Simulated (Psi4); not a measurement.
# GaSiH7O (SMILES [SiH3][OH+][GaH3-]): MP2/6-31G(d) (spherical functions), part 2 of 2

Psi4 1.11. Earlier steps stand in the parts before.

## Step 3: The distorted shape, same level

File gah7osi.xyz:

```xyz
10
GaH7OSi
Si    -0.816792    -0.386419    -1.669154
O     -1.104292    -1.300219    -0.282354
Ga     0.550008    -1.617519     1.095346
H     -2.099192    -0.326519    -2.414854
H      0.223908    -1.025819    -2.504754
H     -0.069600     2.013200    -0.814500
H     -1.655992    -2.081319    -0.369754
H     -0.025492    -0.919919     2.380446
H      1.553508    -0.813019     0.172746
H      0.538208    -3.192119     0.991046
```

File run_ase.py:

```python
import numpy as np
from ase.calculators.psi4 import Psi4
from ase.io import read

a = read('gah7osi.xyz')
calc = Psi4(atoms=a, method='mp2', basis='6-31G*', memory='2200MB', num_threads=1, charge=0, multiplicity=1, label='gah7osi')
calc.psi4.set_options({'puream': True, 'e_convergence': 1e-09, 'd_convergence': 1e-08, 'scf_type': 'pk', 'num_frozen_docc': 15, 'mp2_type': 'conv'})
a.calc = calc

print(f'energy: {a.get_potential_energy():.6f} eV')
```

The run is started by

```bash
$ python run_ase.py
```

gah7osi.dat:

```text
=> Loading Basis Set <=

    Name: 6-31G*
    Role: ORBITAL
    Keyword: BASIS

         ---------------------------------------------------------
                                   SCF
                              RHF Reference
                        1 Threads,   2098 MiB Core
         ---------------------------------------------------------

  ==> Geometry <==

    Molecular point group: c1
    Full point group: C1

    Geometry (in Angstrom), charge = 0, multiplicity = 1:

       Center              X                  Y                   Z               Mass
    ------------   -----------------  -----------------  -----------------  -----------------
         SI          -0.782182961940     0.859838367955    -1.850090014231    27.976926534650
         O           -1.069682961940    -0.053961632045    -0.463290014231    15.994914619570
         GA           0.584617038060    -0.371261632045     0.914409985769    68.925573500000
         H           -2.064582961940     0.919738367955    -2.595790014231     1.007825032230
         H            0.258517038060     0.220438367955    -2.685690014231     1.007825032230
         H           -0.034990961940     3.259457367955    -0.995436014231     1.007825032230
         H           -1.621382961940    -0.835061632045    -0.550690014231     1.007825032230
         H            0.009117038060     0.326338367955     2.199509985769     1.007825032230
         H            1.588117038060     0.433238367955    -0.008190014231     1.007825032230
         H            0.572817038060    -1.945861632045     0.810109985769     1.007825032230

  Running in c1 symmetry.

  Rotational constants: A =      0.51541  B =      0.06240  C =      0.05943 [cm^-1]
  Rotational constants: A =  15451.48897  B =   1870.75913  C =   1781.80134 [MHz]
  Nuclear repulsion =  252.604080951678867

  Charge       = 0
  Multiplicity = 1
  Electrons    = 60
  Nalpha       = 30
  Nbeta        = 30

  ==> Algorithm <==

  SCF Algorithm Type is PK.
  DIIS enabled.
  MOM disabled.
  Fractional occupation disabled.
  Guess Type is SAD.
  Energy threshold   = 1.00e-09
  Density threshold  = 1.00e-08
  Integral threshold = 1.00e-12

  ==> Primary Basis <==

  Basis Set: 6-31G*
    Blend: 6-31G*
    Number of shells: 40
    Number of basis functions: 78
    Number of Cartesian functions: 83
    Spherical Harmonics?: true
    Max angular momentum: 2

  ==> Integral Setup <==

  Using in-core PK algorithm.
   Calculation information:
      Number of atoms:                  10
      Number of AO shells:              40
      Number of primitives:            113
      Number of atomic orbitals:        83
      Number of basis functions:        78

      Integral cutoff                 1.00e-12
      Number of threads:                 1

  Performing in-core PK
  Using 9495642 doubles for integral storage.
  We computed 293587 shell quartets total.
  Whereas there are 336610 unique shell quartets.

  ==> DiskJK: Disk-Based J/K Matrices <==

    J tasked:                  Yes
    K tasked:                  Yes
    wK tasked:                  No
    Memory [MiB]:             1573
    Schwarz Cutoff:          1E-12

  Minimum eigenvalue in the overlap matrix is 2.6255222640E-02.
  Reciprocal condition number of the overlap matrix is 5.8118262094E-03.
    Using symmetric orthogonalization.

  ==> Pre-Iterations <==

  SCF Guess: Superposition of Atomic Densities via on-the-fly atomic UHF (no occupation information).

   -------------------------
    Irrep   Nso     Nmo
   -------------------------
     A         78      78
   -------------------------
    Total      78      78
   -------------------------

  ==> Iterations <==

                        Total Energy        Delta E     RMS |[F,P]|

   @RHF iter SAD: -2285.70511457690145   -2.28571e+03   0.00000e+00
   @RHF iter   1: -2289.09059605698894   -3.38548e+00   3.31150e-02 DIIS/ADIIS
   @RHF iter   2: -2289.30781536384075   -2.17219e-01   3.57355e-02 DIIS/ADIIS
   @RHF iter   3: -2290.65921633638573   -1.35140e+00   2.12727e-03 DIIS/ADIIS
   @RHF iter   4: -2290.66916151592477   -9.94518e-03   2.82760e-04 DIIS/ADIIS
   @RHF iter   5: -2290.66949656731731   -3.35051e-04   1.06517e-04 DIIS/ADIIS
   @RHF iter   6: -2290.66953542321016   -3.88559e-05   2.30886e-05 DIIS
   @RHF iter   7: -2290.66953825710880   -2.83390e-06   5.46324e-06 DIIS
   @RHF iter   8: -2290.66953846179149   -2.04683e-07   1.07447e-06 DIIS
   @RHF iter   9: -2290.66953847122886   -9.43737e-09   2.93807e-07 DIIS
   @RHF iter  10: -2290.66953847188233   -6.53472e-10   6.53508e-08 DIIS
   @RHF iter  11: -2290.66953847192099   -3.86535e-11   1.76568e-08 DIIS
   @RHF iter  12: -2290.66953847192553   -4.54747e-12   3.18503e-09 DIIS
  Energy and wave function converged.

  ==> Post-Iterations <==

    Orbital Energies [Eh]
    ---------------------

    Doubly Occupied:

       1A   -378.805015     2A    -68.883873     3A    -48.182547
       4A    -42.513798     5A    -42.511402     6A    -42.511293
       7A    -20.642603     8A     -6.391498     9A     -6.232653
      10A     -4.485860    11A     -4.480675    12A     -4.480415
      13A     -4.339045    14A     -4.338191    15A     -4.337322
      16A     -1.420336    17A     -1.177053    18A     -1.170926
      19A     -1.170824    20A     -1.167137    21A     -1.166831
      22A     -0.813479    23A     -0.721845    24A     -0.649174
      25A     -0.609546    26A     -0.537670    27A     -0.512860
      28A     -0.404625    29A     -0.398295    30A     -0.351575

    Virtual:

      31A      0.009954    32A      0.078659    33A      0.130934
      34A      0.156710    35A      0.163640    36A      0.184991
      37A      0.192195    38A      0.204367    39A      0.263020
      40A      0.301263    41A      0.312754    42A      0.326770
      43A      0.343782    44A      0.352574    45A      0.370867
      46A      0.452585    47A      0.496734    48A      0.598813
      49A      0.639451    50A      0.745352    51A      0.754540
      52A      0.755345    53A      0.762495    54A      0.815237
      55A      0.828049    56A      0.846591    57A      0.993727
      58A      1.128422    59A      1.156093    60A      1.255090
      61A      1.291900    62A      1.325558    63A      1.360982
      64A      1.383250    65A      1.410010    66A      1.467887
      67A      1.544517    68A      1.769174    69A      2.062012
      70A      2.114083    71A      2.249682    72A      2.679199
      73A      2.837635    74A      3.341204    75A      3.366112
      76A      3.414706    77A      3.424264    78A      3.450249

    Final Occupation by Irrep:
              A
    DOCC [    30 ]
    NA   [    30 ]
    NB   [    30 ]

  @RHF Final Energy: -2290.66953847192553

   => Energetics <=

    Nuclear Repulsion Energy =            252.6040809516788670
    One-Electron Energy =               -3695.7305093209279221
    Two-Electron Energy =                1152.4568898973238902
    Total Energy =                      -2290.6695384719250796

Computation Completed

Properties will be evaluated at   0.000000,   0.000000,   0.000000 [a0]

Properties computed using the SCF density matrix

 Multipole Moments:

 ------------------------------------------------------------------------------------
     Multipole            Electronic (a.u.)      Nuclear  (a.u.)        Total (a.u.)
 ------------------------------------------------------------------------------------

 L = 1.  Multiply by 2.5417464519 to convert [e a0] to [Debye]
 Dipole X            :          3.9145098           -5.0593368           -1.1448270
 Dipole Y            :         -5.3235613            4.6774899           -0.6460714
 Dipole Z            :          8.2835645           -9.6131253           -1.3295609
 Magnitude           :                                                    1.8696976

 ------------------------------------------------------------------------------------

	total time  =          1 seconds =       0.02 minutes
 MINTS: Wrapper to libmints.

   Calculation information:
      Number of threads:                 1
      Number of atoms:                  10
      Number of AO shells:              40
      Number of SO shells:              40
      Number of primitives:            113
      Number of atomic orbitals:        83
      Number of basis functions:        78

      Number of irreps:                  1
      Integral cutoff                 1.00e-12
      Number of functions per irrep: [  78 ]

 OEINTS: Overlap, kinetic, potential, dipole, and quadrupole integrals
         stored in file 35.

      Computing two-electron integrals...done
      Computed 4124542 non-zero two-electron integrals.
        Stored in file 33.

  Module OCC Options:
  ----------------------------------------------------------------------------
  ACTIVE                        => (empty)
  BASIS_RELATIVISTIC            => (empty)
  BENCH                         => (empty)
  CACHELEVEL                    => (empty)
  CCL_ENERGY                    => (empty)
  CC_MAXITER                    => (empty)
  CC_TYPE                       => (empty)
  CEPA_OS_SCALE                 => (empty)
  CEPA_SOS_SCALE                => (empty)
  CEPA_SS_SCALE                 => (empty)
  CEPA_TYPE                     => (empty)
  CI_TYPE                       => (empty)
  CUBEPROP_BASIS_FUNCTIONS      => (empty)
  CUBEPROP_FILEPATH             => (empty)
  CUBEPROP_ISOCONTOUR_THRESHOLD => (empty)
  CUBEPROP_ORBITALS             => (empty)
  CUBEPROP_TASKS                => (empty)
  CUBIC_BASIS_TOLERANCE         => (empty)
  CUBIC_BLOCK_MAX_POINTS        => (empty)
  CUBIC_GRID_OVERAGE            => (empty)
  CUBIC_GRID_SPACING            => (empty)
  CUTOFF                        => (empty)
  DDX                           => (empty)
  DEBUG                         => (empty)
  DERTYPE                       => (empty)
  DF_BASIS_CC                   => (empty)
  DIE_IF_NOT_CONVERGED          => (empty)
  DIIS_MAX_VECS                 => (empty)
  DIIS_MIN_VECS                 => (empty)
  DKH_ORDER                     => (empty)
  DOCC                          => (empty)
  DO_DIIS                       => (empty)
  DO_LEVEL_SHIFT                => (empty)
  DO_SCS                        => (empty)
  DO_SOS                        => (empty)
  E3_SCALE                      => (empty)
  EA_POLES                      => (empty)
  EKT_EA                        => (empty)
  EKT_IP                        => (empty)
  EP_EA_POLES                   => (empty)
  EP_IP_POLES                   => (empty)
  EP_MAXITER                    => (empty)
  EXTERNAL_POTENTIAL_SYMMETRY   => (empty)
  E_CONVERGENCE                 => 1e-09           !
  FREEZE_CORE                   => (empty)
  FREEZE_CORE_POLICY            => (empty)
  FROZEN_DOCC                   => (empty)
  FROZEN_UOCC                   => (empty)
  INTEGRAL_PACKAGE              => (empty)
  IP_POLES                      => (empty)
  LEVEL_SHIFT                   => (empty)
  LITERAL_CFOUR                 => (empty)
  LS_THC_BASIS_TOLERANCE        => (empty)
  LS_THC_DF                     => (empty)
  LS_THC_PRUNING_SCHEME         => (empty)
  LS_THC_RADIAL_POINTS          => (empty)
  LS_THC_SPHERICAL_POINTS       => (empty)
  LS_THC_S_EPSILON              => (empty)
  LS_THC_WEIGHTS_TOLERANCE      => (empty)
  MAT_NUM_COLUMN_PRINT          => (empty)
  MAX_MOGRAD_CONVERGENCE        => (empty)
  MAX_RADIAL_MOMENT             => (empty)
  MBIS_D_CONVERGENCE            => (empty)
  MBIS_MAXITER                  => (empty)
  MBIS_PRUNING_SCHEME           => (empty)
  MBIS_RADIAL_POINTS            => (empty)
  MBIS_SPHERICAL_POINTS         => (empty)
  MOGRAD_DAMPING                => (empty)
  MOLDEN_WITH_VIRTUAL           => (empty)
  MO_MAXITER                    => (empty)
  MO_READ                       => (empty)
  MO_STEP_MAX                   => (empty)
  MO_WRITE                      => (empty)
  MP2_OS_SCALE                  => (empty)
  MP2_SOS_SCALE                 => (empty)
  MP2_SOS_SCALE2                => (empty)
  MP2_SS_SCALE                  => (empty)
  MP2_TYPE                      => CONV            !
  MP_TYPE                       => (empty)
  NAT_ORBS                      => (empty)
  NUM_FROZEN_DOCC               => 15              !
  NUM_FROZEN_UOCC               => (empty)
  NUM_GPUS                      => (empty)
  OCC_ORBS_PRINT                => (empty)
  OEPROP                        => (empty)
  OPT_METHOD                    => (empty)
  ORBITAL_OPTIMIZER_PACKAGE     => (empty)
  ORB_OPT                       => FALSE           !
  ORB_RESP_SOLVER               => (empty)
  ORTH_TYPE                     => (empty)
  OS_SCALE                      => (empty)
  PARENT_SYMMETRY               => (empty)
  PCG_BETA_TYPE                 => (empty)
  PCG_CONVERGENCE               => (empty)
  PCG_MAXITER                   => (empty)
  PCM                           => (empty)
  PE                            => (empty)
  PRINT                         => (empty)
  PRINT_NOONS                   => (empty)
  PROPERTIES                    => (empty)
  PROPERTIES_ORIGIN             => (empty)
  PUREAM                        => TRUE            !
  QC_MODULE                     => (empty)
  RAS1                          => (empty)
  RAS2                          => (empty)
  RAS3                          => (empty)
  RAS4                          => (empty)
  RELATIVISTIC                  => (empty)
  RELAXED                       => (empty)
  REMP_A                        => (empty)
  RESTRICTED_DOCC               => (empty)
  RESTRICTED_UOCC               => (empty)
  RMS_MOGRAD_CONVERGENCE        => (empty)
  R_CONVERGENCE                 => (empty)
  SCF_TYPE                      => PK              !
  SCREENING                     => (empty)
  SCS_TYPE                      => (empty)
  SOCC                          => (empty)
  SOS_TYPE                      => (empty)
  SPIN_SCALE_TYPE               => NONE            !
  SS_SCALE                      => (empty)
  SYMMETRIZE                    => (empty)
  TPDM_ABCD_TYPE                => (empty)
  WFN                           => (empty)
  WFN_TYPE                      => OMP2            !
  WRITER_FILE_LABEL             => (empty)
  ZORA_BASIS_TOLERANCE          => (empty)
  ZORA_NR_DEBUG                 => (empty)
  ZORA_PRUNING_SCHEME           => (empty)
  ZORA_RADIAL_POINTS            => (empty)
  ZORA_SPHERICAL_POINTS         => (empty)

 ==============================================================================
 ==============================================================================
 ==============================================================================

                             MP2

 ==============================================================================
 ==============================================================================
 ==============================================================================

	MO spaces per irreps...

	IRREP   FC    OCC   VIR  FV
	==============================
	   A    15    15    48    0
	==============================

	Memory is   2200 MB
	Cost of iabc is     24 MB
	Cost of abcd is     40 MB
	Switching to the incore algorithm for iabc..
	Switching to the incore algorithm for abcd..

	Computing MP2 energy using SCF MOs (Canonical MP2)...
	==============================================================================
	Nuclear Repulsion Energy (a.u.)    :   252.60408095167887
	SCF Energy (a.u.)                  : -2290.66953847192553
	REF Energy (a.u.)                  : -2290.66953847192553
	Alpha-Alpha Contribution (a.u.)    :    -0.06865405677050
	Alpha-Beta Contribution (a.u.)     :    -0.38477129316764
	Beta-Beta Contribution (a.u.)      :    -0.06865405677050
	Scaled_SS Correlation Energy (a.u.):    -0.04576937118034
	Scaled_OS Correlation Energy (a.u.):    -0.46172555180117
	SCS-MP2 Total Energy (a.u.)        : -2291.17703339490708
	SOS-MP2 Total Energy (a.u.)        : -2291.16974115304356
	SCSN-MP2 Total Energy (a.u.)       : -2290.91120075175741
	SCS-MP2-VDW Total Energy (a.u.)    : -2291.23069978395051
	SOS-PI-MP2 Total Energy (a.u.)     : -2291.20821828236012
	MP2 Correlation Energy (a.u.)      :    -0.52207940670865
	MP2 Total Energy (a.u.)            : -2291.19161787863413
	==============================================================================

	total time  =          0 seconds =       0.00 minutes
```

The script printed:

```text
energy: -62346.499570 eV
```

Run time: 3.3 s. Hardware: 1 thread of AMD EPYC 9R45 (Zen 5), shared host; peak memory 0.35 GiB.

## Step 4: What came out

This closing draws on all 2 parts.

At MP2/6-31G* (spherical functions), 15 core orbitals frozen:

| quantity | value |
| --- | --- |
| first shape: total energy | -2291.32393 Eh |
| first shape: HOMO energy (Hartree–Fock orbitals) | -10.75 eV |
| first shape: LUMO energy (Hartree–Fock orbitals) | 2.29 eV |
| first shape: HOMO–LUMO gap (Hartree–Fock orbitals) | 13.04 eV |
| first shape: correlation energy (15 core orbitals frozen) | -505.2 mEh |
| distorted shape: total energy | -2291.19162 Eh |
| distorted shape: HOMO energy (Hartree–Fock orbitals) | -9.57 eV |
| distorted shape: LUMO energy (Hartree–Fock orbitals) | 0.27 eV |
| distorted shape: HOMO–LUMO gap (Hartree–Fock orbitals) | 9.84 eV |
| distorted shape: correlation energy (15 core orbitals frozen) | -522.1 mEh |
| energy change with the Si1–H6 bond stretched from 1.475 to 2.655 Å | 3.600 eV |

In words: With the Si1–H6 bond stretched from 1.475 to 2.655 Å the energy rises by 3.60 eV (347 kJ/mol). The first shape isn't relaxed at this level, so the change isn't measured from a minimum. A restricted reference can't describe the breaking bond well at this length.
